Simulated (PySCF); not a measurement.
# C5H10Si: electronic excitations at several levels of theory, part 2 of 2

PySCF 2.14.0. Atoms count from 0. The steps go on from the part before.

### Step 6. Excited states and response: PBE0/6-31G*

The job: settings as JSON, then the geometry in Å.

```
{"job": {"kind": "uv", "xc": "PBE0", "basis": "6-31G*"}, "charge": 0, "multiplicity": 1}
C     -2.689925     0.911229     0.104186
C     -1.698081     0.470380    -0.678796
Si    -0.554226    -0.936760    -0.211295
C      1.206464    -0.307803     0.007940
C      2.187867    -0.785529    -0.770521
C      1.449028     0.739612     1.056449
H     -3.330563     1.752087    -0.185691
H     -2.910395     0.447685     1.072914
H     -1.530999     0.980688    -1.637415
H     -0.550197    -1.995541    -1.268089
H     -1.063895    -1.512787     1.075266
H      3.221592    -0.429090    -0.674027
H      2.005028    -1.550246    -1.532116
H      2.497873     1.074631     1.068621
H      0.805781     1.620529     0.893714
H      1.199999     0.357549     2.061047
```

With the program's defaults for keys left out, this is: TDDFT PBE0/6-31G*, vertical, gas phase, core orbitals frozen in the response.

The log of the run:

```text
coarse grid: 13256 points
cycle   1  E = -485.6153210609  dE =  3.146e-01  |g| = 4.130e-01  |ddm| = 3.440e+00
cycle   2  E = -485.6105337446  dE =  4.787e-03  |g| = 4.327e-01  |ddm| = 8.595e-01
cycle   3  E = -485.6625808106  dE = -5.205e-02  |g| = 5.724e-02  |ddm| = 4.857e-01
cycle   4  E = -485.6631379189  dE = -5.571e-04  |g| = 3.473e-02  |ddm| = 7.428e-02
cycle   5  E = -485.6634586183  dE = -3.207e-04  |g| = 4.506e-03  |ddm| = 3.299e-02
cycle   6  E = -485.6634647670  dE = -6.149e-06  |g| = 9.855e-04  |ddm| = 6.486e-03
final grid: 121688 points
cycle   7  E = -485.6030828007  dE = -2.048e-05  |g| = 7.420e-03  |ddm| = 1.838e-02
cycle   8  E = -485.6030806281  dE =  2.173e-06  |g| = 8.048e-03  |ddm| = 1.553e-02
cycle   9  E = -485.6030987105  dE = -1.808e-05  |g| = 4.119e-04  |ddm| = 8.058e-03
cycle  10  E = -485.6030987413  dE = -3.077e-08  |g| = 2.326e-04  |ddm| = 5.143e-04
cycle  11  E = -485.6030987555  dE = -1.421e-08  |g| = 4.430e-05  |ddm| = 2.179e-04
cycle  12  E = -485.6030987560  dE = -4.932e-10  |g| = 1.678e-05  |ddm| = 6.504e-05
converged SCF energy = -485.6030987560

Static polarisability (au): isotropic 75.317, principal 57.169 63.836 104.945

Singlet excitations
state   eV       nm        f      main configurations
  1   6.1128    202.8   0.02943   H->L 0.82, H->L+1 0.10
  2   6.5253    190.0   0.03311   H-1->L 0.43, H-1->L+1 0.34, H-2->L 0.13
  3   6.9647    178.0   0.00537   H-2->L 0.52, H-3->L 0.25, H-1->L+1 0.11
  4   7.2038    172.1   0.07999   H-1->L+1 0.32, H-1->L 0.27, H-3->L 0.21
  5   7.2449    171.1   0.64583   H->L+1 0.59, H->L 0.11, H-1->L 0.10
  6   7.3463    168.8   0.00713   H-2->L+1 0.52, H-3->L 0.13, H-2->L 0.11
  7   7.7485    160.0   0.05338   H-3->L 0.27, H-2->L+1 0.25, H-4->L 0.19
  8   7.9558    155.8   0.03909   H->L+2 0.72, H-4->L 0.11
  9   8.0071    154.8   0.01086   H-4->L 0.53, H->L+2 0.18
 10   8.2176    150.9   0.01689   H-1->L+2 0.45, H-3->L+1 0.37, H-4->L 0.10

Triplet excitations (Tamm-Dancoff, eV): 4.1519 4.1865 5.9127 6.0791
```

Run time: 13 s. Hardware: 1 thread, shared host.

In short: HOMO -7.24 eV, LUMO -0.15 eV; lowest singlet 6.11 eV.

### Step 7. TDDFT and polarisability: PBE0/def2-SVP

Same as in step 6 but for these lines:

```diff
@@ -1,2 +1,2 @@
-{"job": {"kind": "uv", "xc": "PBE0", "basis": "6-31G*"}, "charge": 0, "multiplicity": 1}
+{"job": {"kind": "uv", "xc": "PBE0", "basis": "def2-SVP"}, "charge": 0, "multiplicity": 1}
 C     -2.689925     0.911229     0.104186
```

With the program's defaults for keys left out, this is: TDDFT PBE0/def2-SVP, vertical, gas phase, core orbitals frozen in the response.

The log of the run:

```text
coarse grid: 13256 points
cycle   1  E = -485.2904712986  dE =  2.646e-01  |g| = 3.690e-01  |ddm| = 3.882e+00
cycle   2  E = -485.2867238591  dE =  3.747e-03  |g| = 3.902e-01  |ddm| = 8.168e-01
cycle   3  E = -485.3291582901  dE = -4.243e-02  |g| = 5.231e-02  |ddm| = 4.529e-01
cycle   4  E = -485.3295371757  dE = -3.789e-04  |g| = 3.703e-02  |ddm| = 7.742e-02
cycle   5  E = -485.3299043780  dE = -3.672e-04  |g| = 4.202e-03  |ddm| = 3.574e-02
cycle   6  E = -485.3299096012  dE = -5.223e-06  |g| = 1.072e-03  |ddm| = 6.549e-03
final grid: 121688 points
cycle   7  E = -485.3957186570  dE = -1.953e-05  |g| = 6.850e-03  |ddm| = 2.523e-02
cycle   8  E = -485.3957161668  dE =  2.490e-06  |g| = 7.526e-03  |ddm| = 1.491e-02
cycle   9  E = -485.3957320952  dE = -1.593e-05  |g| = 5.073e-04  |ddm| = 7.930e-03
cycle  10  E = -485.3957321548  dE = -5.962e-08  |g| = 1.913e-04  |ddm| = 5.863e-04
cycle  11  E = -485.3957321646  dE = -9.748e-09  |g| = 3.840e-05  |ddm| = 2.101e-04
cycle  12  E = -485.3957321650  dE = -3.870e-10  |g| = 1.489e-05  |ddm| = 6.527e-05
converged SCF energy = -485.3957321650

Static polarisability (au): isotropic 79.460, principal 60.853 68.383 109.144

Singlet excitations
state   eV       nm        f      main configurations
  1   6.0499    204.9   0.03691   H->L 0.81, H->L+1 0.10
  2   6.4264    192.9   0.03306   H-1->L 0.48, H-1->L+1 0.27, H-2->L 0.14
  3   6.8371    181.3   0.00618   H-2->L 0.48, H-3->L 0.27, H-1->L+1 0.09
  4   7.1319    173.8   0.08891   H-1->L+1 0.40, H-3->L 0.22, H-1->L 0.21
  5   7.1773    172.7   0.63079   H->L+1 0.59, H->L 0.10, H-1->L 0.09
  6   7.2440    171.2   0.02274   H-2->L+1 0.41, H-3->L 0.15, H-2->L 0.13
  7   7.6308    162.5   0.05837   H-4->L 0.38, H-2->L+1 0.25, H-3->L 0.15
  8   7.8379    158.2   0.04597   H-4->L 0.48, H-3->L 0.13, H-2->L+1 0.13
  9   8.0284    154.4   0.00074   H->L+2 0.89
 10   8.1393    152.3   0.00730   H-3->L+1 0.57, H->L+3 0.17

Triplet excitations (Tamm-Dancoff, eV): 4.1291 4.1794 5.8190 5.9745
```

Run time: 18 s. Hardware: 1 thread, shared host.

Key values: HOMO -7.42 eV, LUMO -0.41 eV; lowest singlet 6.05 eV.

### Step 8. Ultraviolet spectrum: PBE0/def2-TZVP

Same as in step 7 but for these lines:

```diff
@@ -1,2 +1,2 @@
-{"job": {"kind": "uv", "xc": "PBE0", "basis": "def2-SVP"}, "charge": 0, "multiplicity": 1}
+{"job": {"kind": "uv", "xc": "PBE0", "basis": "def2-TZVP"}, "charge": 0, "multiplicity": 1}
 C     -2.689925     0.911229     0.104186
```

With the program's defaults for keys left out, this is: TDDFT PBE0/def2-TZVP, vertical, gas phase, core orbitals frozen in the response.

The log of the run:

```text
coarse grid: 13256 points
cycle   1  E = -485.6711132535  dE =  2.943e-01  |g| = 4.291e-01  |ddm| = 2.856e+00
cycle   2  E = -485.6598002731  dE =  1.131e-02  |g| = 4.727e-01  |ddm| = 6.813e-01
cycle   3  E = -485.7187968255  dE = -5.900e-02  |g| = 6.334e-02  |ddm| = 4.251e-01
cycle   4  E = -485.7192759801  dE = -4.792e-04  |g| = 4.692e-02  |ddm| = 6.423e-02
cycle   5  E = -485.7198350535  dE = -5.591e-04  |g| = 6.033e-03  |ddm| = 3.074e-02
cycle   6  E = -485.7198453607  dE = -1.031e-05  |g| = 1.376e-03  |ddm| = 6.289e-03
cycle   7  E = -485.7198457791  dE = -4.184e-07  |g| = 5.095e-04  |ddm| = 1.280e-03
final grid: 121688 points
cycle   8  E = -485.7069974665  dE = -4.924e-05  |g| = 7.516e-03  |ddm| = 5.841e-02
cycle   9  E = -485.7069931738  dE =  4.293e-06  |g| = 8.435e-03  |ddm| = 1.189e-02
cycle  10  E = -485.7070116836  dE = -1.851e-05  |g| = 8.506e-04  |ddm| = 6.309e-03
cycle  11  E = -485.7070118267  dE = -1.431e-07  |g| = 4.074e-04  |ddm| = 7.273e-04
cycle  12  E = -485.7070118686  dE = -4.186e-08  |g| = 5.898e-05  |ddm| = 2.806e-04
cycle  13  E = -485.7070118694  dE = -7.821e-10  |g| = 2.894e-05  |ddm| = 7.094e-05
converged SCF energy = -485.7070118694

Static polarisability (au): isotropic 88.274, principal 69.550 78.435 116.837

Singlet excitations
state   eV       nm        f      main configurations
  1   5.9140    209.6   0.04497   H->L 0.82, H->L+1 0.09
  2   6.2613    198.0   0.03387   H-1->L 0.51, H-1->L+1 0.23, H-2->L 0.15
  3   6.6737    185.8   0.01039   H-2->L 0.49, H-3->L 0.26, H-1->L+1 0.08
  4   6.9110    179.4   0.62274   H->L+1 0.61, H-1->L+1 0.12, H->L 0.09
  5   6.9413    178.6   0.04391   H-1->L+1 0.38, H-1->L 0.20, H->L+1 0.19
  6   7.0771    175.2   0.00097   H-2->L+1 0.39, H-3->L 0.24, H-2->L 0.16
  7   7.4421    166.6   0.04881   H-2->L+1 0.33, H-4->L 0.24, H-3->L 0.21
  8   7.6024    163.1   0.00452   H->L+2 0.91
  9   7.6415    162.3   0.03371   H-4->L 0.57, H-3->L 0.10, H-3->L+1 0.09
 10   7.6844    161.3   0.00837   H->L+3 0.86

Triplet excitations (Tamm-Dancoff, eV): 4.1011 4.1514 5.6844 5.8258
```

Run time: 42 s. Hardware: 1 thread, shared host.

Key values: HOMO -7.47 eV, LUMO -0.60 eV; lowest singlet 5.91 eV.

### Step 9. Run by run: electronic excitations

Excitations and ground-state properties, with basis size and wall time:

| run | lowest singlet (eV) | brightest (eV) | f | gap (eV) | α (Å³) | μ (D) | functions | time |
| --- | --- | --- | --- | --- | --- | --- | --- | --- |
| CAM-B3LYP/def2-SVPD | 6.41 | 6.97 | 0.519 | 9.34 | 13.31 | 0.81 | 204 | 2.1 min |
| wB97X-D/def2-SVPD | 6.43 | 6.99 | 0.553 | 10.53 | 13.34 | 0.84 | 204 | 2 min |
| LC-wPBE/def2-SVPD | 6.64 | 7.14 | 0.681 | 11.86 | 12.98 | 0.82 | 204 | 3.2 min |
| PBE0/6-31G* | 6.11 | 7.24 | 0.646 | 7.09 | 11.16 | 0.90 | 108 | 13 s |
| PBE0/def2-SVP | 6.05 | 7.18 | 0.631 | 7.01 | 11.77 | 0.85 | 138 | 18 s |
| PBE0/def2-TZVP | 5.91 | 6.91 | 0.623 | 6.87 | 13.08 | 0.88 | 252 | 42 s |

### Step 10. Outcome

This closing draws on all 2 parts.

```
                                quantity                        value
                             point group                           C1
    rotational constants (main isotopes)         5.00, 1.64, 1.40 GHz
    lowest singlet (CAM-B3LYP/def2-SVPD)  6.41 eV (193 nm), f = 0.088
brightest single state of those computed  state 3, 6.97 eV, f = 0.519
                          lowest triplet                      4.17 eV
       vertical ionisation energy (ΔSCF)                      9.51 eV
             range of the lowest singlet              5.91 to 6.64 eV
```

In words: Single values in the summary come from the first run of each kind that ended normally (CAM-B3LYP/def2-SVPD), which need not be the best level. Over 4 steps the energy fell by 0.082 eV; of the close pairs, Si2–H10 changed most, 1.470 to 1.499 Å. The lowest singlet, at 6.41 eV, is HOMO→LUMO 0.44, HOMO−2→LUMO 0.27 and is bright; of the 10 states computed, the strongest absorption comes from state 3 at 6.97 eV. The lowest triplet lies 2.24 eV below the lowest singlet (triplets in Tamm-Dancoff, singlets in full TDDFT). ΔSCF puts the ionisation energy at 9.51 eV, 0.72 eV above −ε(HOMO). The lowest singlet runs from 5.91 eV (PBE0/def2-TZVP) to 6.64 eV (LC-wPBE/def2-SVPD), while the orbital gap spans 6.87 to 11.86 eV. The lowest state need not be the same one in every run.
